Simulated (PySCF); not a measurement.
# C2H4GeN2Se: core binding energies at several levels of theory

Aim: compute the core binding energies of C2H4GeN2Se (`[GeH3][c]1nc[se]n1`) at several levels, and see how far they spread and what each costs.

Computed with PySCF 2.14.0, with density-fitted response routines of our own, on a single molecule in the gas phase. Atoms are numbered from 0 throughout.

### Step 1. The molecule as given

10 atoms, charge 0, multiplicity 1; geometry from: GFN2-xTB. The atoms were then displaced at random by about 0.01 Å, so the start is not that level's minimum.

Bonds of the start (Å): Ge0–C1 1.96, C1–N2 1.36, N2–C3 1.24, C3–Se4 1.88, Se4–N5 1.78, N5–C1 1.29, Ge0–H6 1.50, Ge0–H7 1.51, Ge0–H8 1.46, C3–H9 1.10.

### Step 2. Geometry optimisation at PBE0-D3(BJ)/def2-SVP

What the job is given:

```
{"job": {"xc": "PBE0", "basis": "def2-SVP", "d3": "d3bj", "grid": 1, "shake": 0.01, "kind": "geom"}, "charge": 0, "multiplicity": 1}
Ge     1.872680     0.075710    -0.232770
C     -0.057230    -0.254760    -0.123180
N     -0.899910     0.810160    -0.040320
C     -2.080750     0.451880     0.025230
Se    -2.319270    -1.409540    -0.039200
N     -0.541880    -1.450420    -0.137690
H      2.248020     0.277220    -1.666180
H      2.147950     1.368190     0.495970
H      2.613690    -1.033130     0.356940
H     -2.932870     1.143760     0.115980
```

On the command line:

```console
OMP_NUM_THREADS=1 python probes_run.py task.json out
```

The driver reads the jobs from task.json and runs them one after another.

Log:

```text
step   0  E = -4665.19073405  max force = 0.088090
step   1  E = -4665.19897726  max force = 0.025026
step   2  E = -4665.19956993  max force = 0.010658
step   3  E = -4665.19975432  max force = 0.002095
step   4  E = -4665.19980986  max force = 0.001073
step   5  E = -4665.19982223  max force = 0.000454
step   6  E = -4665.19983401  max force = 0.001066
step   7  E = -4665.19985924  max force = 0.002216
step   8  E = -4665.19991913  max force = 0.003642
step   9  E = -4665.19999045  max force = 0.004637
step  10  E = -4665.20005335  max force = 0.003190
step  11  E = -4665.20008021  max force = 0.000483
step  12  E = -4665.20008203  max force = 0.000239
optimisation converged
```

It took 2.5 min on 1 thread of Arm Neoverse V1, shared host; peak memory 0.58 GiB.

Relaxation path:

```csv
step,energy from step 0 (eV),largest force component (eV/Å)
0,0.0000,4.5298
1,-0.2243,1.2869
2,-0.2404,0.5481
3,-0.2455,0.1077
4,-0.2470,0.0552
5,-0.2473,0.0233
6,-0.2476,0.0548
7,-0.2483,0.1140
8,-0.2499,0.1873
9,-0.2519,0.2384
10,-0.2536,0.1640
11,-0.2543,0.0248
12,-0.2544,0.0123
```

Close pairs (by a distance rule), those that changed most:

```csv
bond,before (Å),after (Å),change (Å)
Ge0–H8,1.458,1.533,+0.075
N2–C3,1.236,1.295,+0.059
Ge0–H6,1.495,1.537,+0.042
Se4–N5,1.781,1.813,+0.032
Ge0–H7,1.509,1.537,+0.028
C3–Se4,1.878,1.859,-0.018
C1–N2,1.361,1.377,+0.016
C1–N5,1.290,1.306,+0.016
```

The next job starts from the end point, and lists it.

```csv
at the end point,value
point group (found at 0.08 Å tolerance),Cs
"rotational constants (GHz, main isotopes)","6.024, 0.617, 0.564"
dipole moment (D),1.81
```

### Step 3. Core-electron binding energies: SCAN, X2C

What the job is given:

```
{"job": {"kind": "xps"}, "charge": 0, "multiplicity": 1}
Ge     1.481146    -0.176460    -0.440581
C     -0.440469    -0.541597    -0.310859
N     -1.327494     0.491713    -0.513791
C     -2.552472     0.089658    -0.396553
Se    -2.671546    -1.722721     0.001100
N     -0.859342    -1.747909    -0.037646
H      1.779559     0.375662    -1.843685
H      1.851576     0.878267     0.614342
H      2.250575    -1.479554    -0.196722
H     -3.417848     0.747397    -0.518888
```

With the program's defaults for keys left out, this is: delta-SCF UKS SCAN, pcX-2 on the ionised atom, pcseg-1 elsewhere, spin-free X2C.

Log:

```text
ground state, core basis on atom 1 (C), 161 functions
  cycle   1  E = -4705.43904268  |g| = 3.80e-01
  cycle   2  E = -4705.28306543  |g| = 8.46e-01
  cycle   3  E = -4705.46615435  |g| = 1.59e-01
  cycle   4  E = -4705.47232824  |g| = 6.59e-02
  cycle   5  E = -4705.47337336  |g| = 1.89e-02
  cycle   6  E = -4705.47342868  |g| = 1.22e-02
  cycle   7  E = -4705.47346909  |g| = 4.31e-03
  cycle   8  E = -4705.47346911  |g| = 6.68e-04
  cycle   9  E = -4705.47346887  |g| = 2.02e-04
  E(ground) = -4705.62441867 Eh
hole in C 1s of atom 1
  cycle   1  E = -4694.15307116  |g| = 1.53e+00
  cycle   2  E = -4691.94526335  |g| = 2.56e+00
  cycle   3  E = -4694.31946783  |g| = 8.56e-01
  cycle   4  E = -4694.47173358  |g| = 7.07e-01
  cycle   5  E = -4694.72473250  |g| = 2.23e-01
  cycle   6  E = -4694.73118589  |g| = 1.82e-01
  cycle   7  E = -4694.74693299  |g| = 3.91e-02
  cycle   8  E = -4694.74763382  |g| = 1.14e-02
  cycle   9  E = -4694.74769927  |g| = 6.25e-03
  cycle  10  E = -4694.74773222  |g| = 3.00e-03
  cycle  11  E = -4694.74774838  |g| = 1.33e-03
  cycle  12  E = -4694.74775737  |g| = 5.61e-04
  cycle  13  E = -4694.74775834  |g| = 2.95e-04
  E(ion) = -4694.89732459 Eh   <S^2> = 0.7930   hole on atom = 1.000   binding energy = 291.899 eV
ground state, core basis on atom 2 (N), 161 functions
  cycle   1  E = -4705.47906089  |g| = 7.39e-02
  cycle   2  E = -4705.47891532  |g| = 3.04e-02
  cycle   3  E = -4705.47840322  |g| = 5.46e-02
  cycle   4  E = -4705.47910750  |g| = 1.12e-02
  cycle   5  E = -4705.47913656  |g| = 1.62e-03
  cycle   6  E = -4705.47914211  |g| = 9.05e-04
  cycle   7  E = -4705.47913525  |g| = 1.75e-04
  E(ground) = -4705.62900989 Eh
hole in N 1s of atom 2
  cycle   1  E = -4689.86731164  |g| = 1.87e+00
  cycle   2  E = -4687.89144728  |g| = 2.67e+00
  cycle   3  E = -4689.95685653  |g| = 1.03e+00
  cycle   4  E = -4690.24103974  |g| = 7.87e-01
  cycle   5  E = -4690.57438947  |g| = 1.97e-01
  cycle   6  E = -4690.58251584  |g| = 1.43e-01
  cycle   7  E = -4690.59416211  |g| = 2.65e-02
  cycle   8  E = -4690.59446675  |g| = 1.06e-02
  cycle   9  E = -4690.59451301  |g| = 6.56e-03
  cycle  10  E = -4690.59453839  |g| = 2.56e-03
  cycle  11  E = -4690.59454673  |g| = 1.12e-03
  cycle  12  E = -4690.59455103  |g| = 6.69e-04
  cycle  13  E = -4690.59455168  |g| = 3.29e-04
  E(ion) = -4690.74360592 Eh   <S^2> = 0.7746   hole on atom = 1.000   binding energy = 405.052 eV
ground state, core basis on atom 3 (C), 161 functions
  cycle   1  E = -4705.47170101  |g| = 5.73e-02
  cycle   2  E = -4705.47169451  |g| = 1.62e-02
  cycle   3  E = -4705.47157309  |g| = 2.70e-02
  cycle   4  E = -4705.47175096  |g| = 6.18e-03
  cycle   5  E = -4705.47176019  |g| = 2.26e-03
  cycle   6  E = -4705.47175866  |g| = 4.19e-04
  E(ground) = -4705.62318013 Eh
hole in C 1s of atom 3
  cycle   1  E = -4694.13956209  |g| = 1.52e+00
  cycle   2  E = -4691.67004633  |g| = 2.56e+00
  cycle   3  E = -4694.39271720  |g| = 7.91e-01
  cycle   4  E = -4694.39759841  |g| = 7.99e-01
  cycle   5  E = -4694.71641204  |g| = 1.85e-01
  cycle   6  E = -4694.73202482  |g| = 8.30e-02
  cycle   7  E = -4694.73372696  |g| = 6.11e-02
  cycle   8  E = -4694.73558703  |g| = 3.08e-02
  cycle   9  E = -4694.73609405  |g| = 6.41e-03
  cycle  10  E = -4694.73612913  |g| = 3.91e-03
  cycle  11  E = -4694.73615351  |g| = 2.24e-03
  cycle  12  E = -4694.73616534  |g| = 1.14e-03
  cycle  13  E = -4694.73616745  |g| = 5.04e-04
  cycle  14  E = -4694.73617083  |g| = 2.83e-04
  E(ion) = -4694.88615922 Eh   <S^2> = 0.8033   hole on atom = 1.000   binding energy = 292.169 eV
ground state, core basis on atom 5 (N), 161 functions
  cycle   1  E = -4705.48288038  |g| = 7.59e-02
  cycle   2  E = -4705.48284503  |g| = 2.79e-02
  cycle   3  E = -4705.48263360  |g| = 4.04e-02
  cycle   4  E = -4705.48298048  |g| = 1.08e-02
  cycle   5  E = -4705.48301701  |g| = 3.88e-03
  cycle   6  E = -4705.48302119  |g| = 7.76e-04
  cycle   7  E = -4705.48302335  |g| = 3.78e-04
  E(ground) = -4705.63300071 Eh
hole in N 1s of atom 5
  cycle   1  E = -4689.86145089  |g| = 1.87e+00
  cycle   2  E = -4688.10904605  |g| = 2.60e+00
  cycle   3  E = -4690.28005617  |g| = 7.98e-01
  cycle   4  E = -4690.34002351  |g| = 6.85e-01
  cycle   5  E = -4690.57567716  |g| = 2.13e-01
  cycle   6  E = -4690.58902004  |g| = 1.40e-01
  cycle   7  E = -4690.60106357  |g| = 4.26e-02
  cycle   8  E = -4690.60194794  |g| = 9.56e-03
  cycle   9  E = -4690.60199120  |g| = 5.53e-03
  cycle  10  E = -4690.60201414  |g| = 2.60e-03
  cycle  11  E = -4690.60202266  |g| = 1.36e-03
  cycle  12  E = -4690.60202822  |g| = 7.75e-04
  cycle  13  E = -4690.60203149  |g| = 3.09e-04
  E(ion) = -4690.75090787 Eh   <S^2> = 0.7834   hole on atom = 1.000   binding energy = 404.962 eV
```

Wall time 31 s (1 thread of Arm Neoverse V1, shared host); peak memory 0.54 GiB.

The holes in one table. −ε is the ground-state orbital energy:

```csv
hole,stands for,environment,ΔSCF (eV),−ε (eV),⟨S²⟩
C1s on C1,C1,substituted aromatic carbon next to a ring nitrogen,291.90,275.7,0.793
N1s on N2,N2,pyridine-type nitrogen of an azole,405.05,386.7,0.775
C1s on C3,C3,aromatic CH next to a ring nitrogen,292.17,276.0,0.803
N1s on N5,N5,pyridine-type nitrogen of an azole,404.96,386.9,0.783
```

### Step 4. Core holes by ΔSCF: B3LYP, X2C

The job, as its differences from that of step 3:

```diff
@@ -1,2 +1,2 @@
-{"job": {"kind": "xps"}, "charge": 0, "multiplicity": 1}
+{"job": {"kind": "xps", "xc": "B3LYP"}, "charge": 0, "multiplicity": 1}
 Ge     1.481146    -0.176460    -0.440581
```

With the program's defaults for keys left out, this is: delta-SCF UKS B3LYP, pcX-2 on the ionised atom, pcseg-1 elsewhere, spin-free X2C.

Log:

```text
ground state, core basis on atom 1 (C), 161 functions
  cycle   1  E = -4705.53396537  |g| = 3.38e-01
  cycle   2  E = -4705.45206762  |g| = 6.79e-01
  cycle   3  E = -4705.56070011  |g| = 9.13e-02
  cycle   4  E = -4705.56227873  |g| = 4.87e-02
  cycle   5  E = -4705.56283528  |g| = 1.34e-02
  cycle   6  E = -4705.56285414  |g| = 8.40e-03
  cycle   7  E = -4705.56287449  |g| = 1.02e-03
  cycle   8  E = -4705.56287154  |g| = 2.65e-04
  E(ground) = -4705.56992172 Eh
hole in C 1s of atom 1
  cycle   1  E = -4694.24889180  |g| = 1.53e+00
  cycle   2  E = -4692.47157614  |g| = 2.43e+00
  cycle   3  E = -4694.59975306  |g| = 6.45e-01
  cycle   4  E = -4694.66150764  |g| = 5.76e-01
  cycle   5  E = -4694.82489325  |g| = 1.56e-01
  cycle   6  E = -4694.83210348  |g| = 8.84e-02
  cycle   7  E = -4694.83564906  |g| = 2.06e-02
  cycle   8  E = -4694.83584479  |g| = 3.84e-03
  cycle   9  E = -4694.83585814  |g| = 1.74e-03
  cycle  10  E = -4694.83586254  |g| = 1.68e-03
  cycle  11  E = -4694.83586613  |g| = 4.09e-04
  E(ion) = -4694.84288663 Eh   <S^2> = 0.7712   hole on atom = 1.000   binding energy = 291.897 eV
ground state, core basis on atom 2 (N), 161 functions
  cycle   1  E = -4705.56809930  |g| = 5.78e-02
  cycle   2  E = -4705.56783408  |g| = 4.52e-02
  cycle   3  E = -4705.56808945  |g| = 2.83e-02
  cycle   4  E = -4705.56824168  |g| = 9.61e-03
  cycle   5  E = -4705.56826575  |g| = 8.28e-04
  cycle   6  E = -4705.56826658  |g| = 3.41e-04
  E(ground) = -4705.57534486 Eh
hole in N 1s of atom 2
  cycle   1  E = -4689.96797609  |g| = 1.88e+00
  cycle   2  E = -4688.40719593  |g| = 2.54e+00
  cycle   3  E = -4690.30288677  |g| = 8.23e-01
  cycle   4  E = -4690.43683228  |g| = 6.83e-01
  cycle   5  E = -4690.67692181  |g| = 1.33e-01
  cycle   6  E = -4690.68266526  |g| = 6.92e-02
  cycle   7  E = -4690.68524761  |g| = 1.59e-02
  cycle   8  E = -4690.68536715  |g| = 3.82e-03
  cycle   9  E = -4690.68537418  |g| = 1.91e-03
  cycle  10  E = -4690.68537612  |g| = 7.78e-04
  cycle  11  E = -4690.68537826  |g| = 2.31e-04
  E(ion) = -4690.69246337 Eh   <S^2> = 0.7624   hole on atom = 1.000   binding energy = 404.984 eV
ground state, core basis on atom 3 (C), 161 functions
  cycle   1  E = -4705.56142336  |g| = 5.23e-02
  cycle   2  E = -4705.56065644  |g| = 6.69e-02
  cycle   3  E = -4705.56155420  |g| = 2.29e-02
  cycle   4  E = -4705.56166293  |g| = 8.96e-03
  cycle   5  E = -4705.56168409  |g| = 8.66e-04
  cycle   6  E = -4705.56168342  |g| = 3.63e-04
  E(ground) = -4705.56881343 Eh
hole in C 1s of atom 3
  cycle   1  E = -4694.23393473  |g| = 1.52e+00
  cycle   2  E = -4692.47182839  |g| = 2.39e+00
  cycle   3  E = -4694.55714853  |g| = 7.22e-01
  cycle   4  E = -4694.62813251  |g| = 6.24e-01
  cycle   5  E = -4694.81423331  |g| = 1.24e-01
  cycle   6  E = -4694.81885356  |g| = 6.35e-02
  cycle   7  E = -4694.82080235  |g| = 2.70e-02
  cycle   8  E = -4694.82121639  |g| = 9.13e-03
  cycle   9  E = -4694.82126118  |g| = 2.52e-03
  cycle  10  E = -4694.82127028  |g| = 1.46e-03
  cycle  11  E = -4694.82127588  |g| = 5.78e-04
  cycle  12  E = -4694.82127690  |g| = 2.18e-04
  E(ion) = -4694.82846063 Eh   <S^2> = 0.7754   hole on atom = 1.000   binding energy = 292.260 eV
ground state, core basis on atom 5 (N), 161 functions
  cycle   1  E = -4705.57149893  |g| = 6.12e-02
  cycle   2  E = -4705.57037831  |g| = 7.62e-02
  cycle   3  E = -4705.57141468  |g| = 3.92e-02
  cycle   4  E = -4705.57177352  |g| = 6.85e-03
  cycle   5  E = -4705.57178260  |g| = 2.50e-03
  cycle   6  E = -4705.57178468  |g| = 5.47e-04
  cycle   7  E = -4705.57178445  |g| = 1.30e-04
  E(ground) = -4705.57904122 Eh
hole in N 1s of atom 5
  cycle   1  E = -4689.96011610  |g| = 1.88e+00
  cycle   2  E = -4688.53469305  |g| = 2.52e+00
  cycle   3  E = -4690.50978932  |g| = 6.17e-01
  cycle   4  E = -4690.56377347  |g| = 4.96e-01
  cycle   5  E = -4690.68601359  |g| = 1.17e-01
  cycle   6  E = -4690.69142966  |g| = 4.34e-02
  cycle   7  E = -4690.69242728  |g| = 1.97e-02
  cycle   8  E = -4690.69263463  |g| = 3.47e-03
  cycle   9  E = -4690.69264185  |g| = 1.50e-03
  cycle  10  E = -4690.69264462  |g| = 1.10e-03
  cycle  11  E = -4690.69264726  |g| = 3.41e-04
  E(ion) = -4690.69995226 Eh   <S^2> = 0.7671   hole on atom = 1.000   binding energy = 404.881 eV
```

Wall time 58 s (1 thread of Arm Neoverse V1, shared host); peak memory 0.74 GiB.

The holes in one table. −ε is the ground-state orbital energy:

```csv
hole,stands for,environment,ΔSCF (eV),−ε (eV),⟨S²⟩
C1s on C1,C1,substituted aromatic carbon next to a ring nitrogen,291.90,279.0,0.771
N1s on N2,N2,pyridine-type nitrogen of an azole,404.98,390.4,0.762
C1s on C3,C3,aromatic CH next to a ring nitrogen,292.26,279.3,0.775
N1s on N5,N5,pyridine-type nitrogen of an azole,404.88,390.7,0.767
```

### Step 5. Core holes by ΔSCF: PBE0, X2C

The job, as its differences from that of step 4:

```diff
@@ -1,2 +1,2 @@
-{"job": {"kind": "xps", "xc": "B3LYP"}, "charge": 0, "multiplicity": 1}
+{"job": {"kind": "xps", "xc": "PBE0"}, "charge": 0, "multiplicity": 1}
 Ge     1.481146    -0.176460    -0.440581
```

With the program's defaults for keys left out, this is: delta-SCF UKS PBE0, pcX-2 on the ionised atom, pcseg-1 elsewhere, spin-free X2C.

Log:

```text
ground state, core basis on atom 1 (C), 161 functions
  cycle   1  E = -4704.68270339  |g| = 3.07e-01
  cycle   2  E = -4704.63551217  |g| = 5.50e-01
  cycle   3  E = -4704.70568583  |g| = 7.94e-02
  cycle   4  E = -4704.70680448  |g| = 4.41e-02
  cycle   5  E = -4704.70726648  |g| = 1.14e-02
  cycle   6  E = -4704.70728404  |g| = 6.35e-03
  cycle   7  E = -4704.70729441  |g| = 8.20e-04
  cycle   8  E = -4704.70729026  |g| = 2.60e-04
  E(ground) = -4704.71274476 Eh
hole in C 1s of atom 1
  cycle   1  E = -4693.41065153  |g| = 1.53e+00
  cycle   2  E = -4691.90231978  |g| = 2.28e+00
  cycle   3  E = -4693.79428006  |g| = 6.00e-01
  cycle   4  E = -4693.87159652  |g| = 4.86e-01
  cycle   5  E = -4693.98888130  |g| = 1.35e-01
  cycle   6  E = -4693.99475143  |g| = 6.71e-02
  cycle   7  E = -4693.99683013  |g| = 1.59e-02
  cycle   8  E = -4693.99696549  |g| = 3.65e-03
  cycle   9  E = -4693.99698942  |g| = 1.92e-03
  cycle  10  E = -4693.99700282  |g| = 1.34e-03
  cycle  11  E = -4693.99700569  |g| = 5.99e-04
  cycle  12  E = -4693.99700524  |g| = 1.26e-04
  E(ion) = -4694.00243831 Eh   <S^2> = 0.7809   hole on atom = 1.000   binding energy = 291.442 eV
ground state, core basis on atom 2 (N), 161 functions
  cycle   1  E = -4704.71196230  |g| = 7.70e-02
  cycle   2  E = -4704.71174581  |g| = 4.35e-02
  cycle   3  E = -4704.71186331  |g| = 3.61e-02
  cycle   4  E = -4704.71214387  |g| = 8.81e-03
  cycle   5  E = -4704.71216013  |g| = 7.09e-04
  cycle   6  E = -4704.71216005  |g| = 1.14e-04
  E(ground) = -4704.71764062 Eh
hole in N 1s of atom 2
  cycle   1  E = -4689.12536754  |g| = 1.88e+00
  cycle   2  E = -4687.82576115  |g| = 2.39e+00
  cycle   3  E = -4689.52145126  |g| = 7.62e-01
  cycle   4  E = -4689.65577705  |g| = 5.95e-01
  cycle   5  E = -4689.83792647  |g| = 1.15e-01
  cycle   6  E = -4689.84257762  |g| = 5.10e-02
  cycle   7  E = -4689.84397074  |g| = 1.25e-02
  cycle   8  E = -4689.84405142  |g| = 2.96e-03
  cycle   9  E = -4689.84405559  |g| = 1.55e-03
  cycle  10  E = -4689.84405661  |g| = 9.48e-04
  cycle  11  E = -4689.84405826  |g| = 2.63e-04
  E(ion) = -4689.84955521 Eh   <S^2> = 0.7656   hole on atom = 1.000   binding energy = 404.581 eV
ground state, core basis on atom 3 (C), 161 functions
  cycle   1  E = -4704.70544155  |g| = 6.81e-02
  cycle   2  E = -4704.70468846  |g| = 6.87e-02
  cycle   3  E = -4704.70548712  |g| = 3.35e-02
  cycle   4  E = -4704.70573747  |g| = 8.10e-03
  cycle   5  E = -4704.70575659  |g| = 5.60e-04
  cycle   6  E = -4704.70575482  |g| = 2.55e-04
  E(ground) = -4704.71133190 Eh
hole in C 1s of atom 3
  cycle   1  E = -4693.39498486  |g| = 1.52e+00
  cycle   2  E = -4691.92991472  |g| = 2.24e+00
  cycle   3  E = -4693.73927734  |g| = 6.90e-01
  cycle   4  E = -4693.83706212  |g| = 5.40e-01
  cycle   5  E = -4693.97538724  |g| = 1.16e-01
  cycle   6  E = -4693.97998621  |g| = 5.03e-02
  cycle   7  E = -4693.98122194  |g| = 2.16e-02
  cycle   8  E = -4693.98150780  |g| = 7.01e-03
  cycle   9  E = -4693.98154611  |g| = 2.94e-03
  cycle  10  E = -4693.98156518  |g| = 1.86e-03
  cycle  11  E = -4693.98157576  |g| = 6.49e-04
  cycle  12  E = -4693.98157843  |g| = 2.89e-04
  E(ion) = -4693.98720412 Eh   <S^2> = 0.7866   hole on atom = 1.000   binding energy = 291.818 eV
ground state, core basis on atom 5 (N), 161 functions
  cycle   1  E = -4704.71550308  |g| = 8.15e-02
  cycle   2  E = -4704.71425691  |g| = 8.14e-02
  cycle   3  E = -4704.71520027  |g| = 5.37e-02
  cycle   4  E = -4704.71589294  |g| = 8.27e-03
  cycle   5  E = -4704.71590574  |g| = 2.24e-03
  cycle   6  E = -4704.71590667  |g| = 6.24e-04
  cycle   7  E = -4704.71590593  |g| = 1.18e-04
  E(ground) = -4704.72159354 Eh
hole in N 1s of atom 5
  cycle   1  E = -4689.11591468  |g| = 1.88e+00
  cycle   2  E = -4687.90967265  |g| = 2.38e+00
  cycle   3  E = -4689.68827785  |g| = 5.83e-01
  cycle   4  E = -4689.75762530  |g| = 4.19e-01
  cycle   5  E = -4689.84524816  |g| = 1.02e-01
  cycle   6  E = -4689.84964808  |g| = 3.16e-02
  cycle   7  E = -4689.85016008  |g| = 1.50e-02
  cycle   8  E = -4689.85028778  |g| = 3.14e-03
  cycle   9  E = -4689.85029782  |g| = 1.56e-03
  cycle  10  E = -4689.85029938  |g| = 1.25e-03
  cycle  11  E = -4689.85030433  |g| = 3.75e-04
  E(ion) = -4689.85606151 Eh   <S^2> = 0.7724   hole on atom = 1.000   binding energy = 404.512 eV
```

Wall time 58 s (1 thread of Arm Neoverse V1, shared host); peak memory 0.65 GiB.

The holes in one table. −ε is the ground-state orbital energy:

```csv
hole,stands for,environment,ΔSCF (eV),−ε (eV),⟨S²⟩
C1s on C1,C1,substituted aromatic carbon next to a ring nitrogen,291.44,280.4,0.781
N1s on N2,N2,pyridine-type nitrogen of an azole,404.58,392.3,0.766
C1s on C3,C3,aromatic CH next to a ring nitrogen,291.82,280.8,0.787
N1s on N5,N5,pyridine-type nitrogen of an azole,404.51,392.6,0.772
```

[end of part 1 of 3]
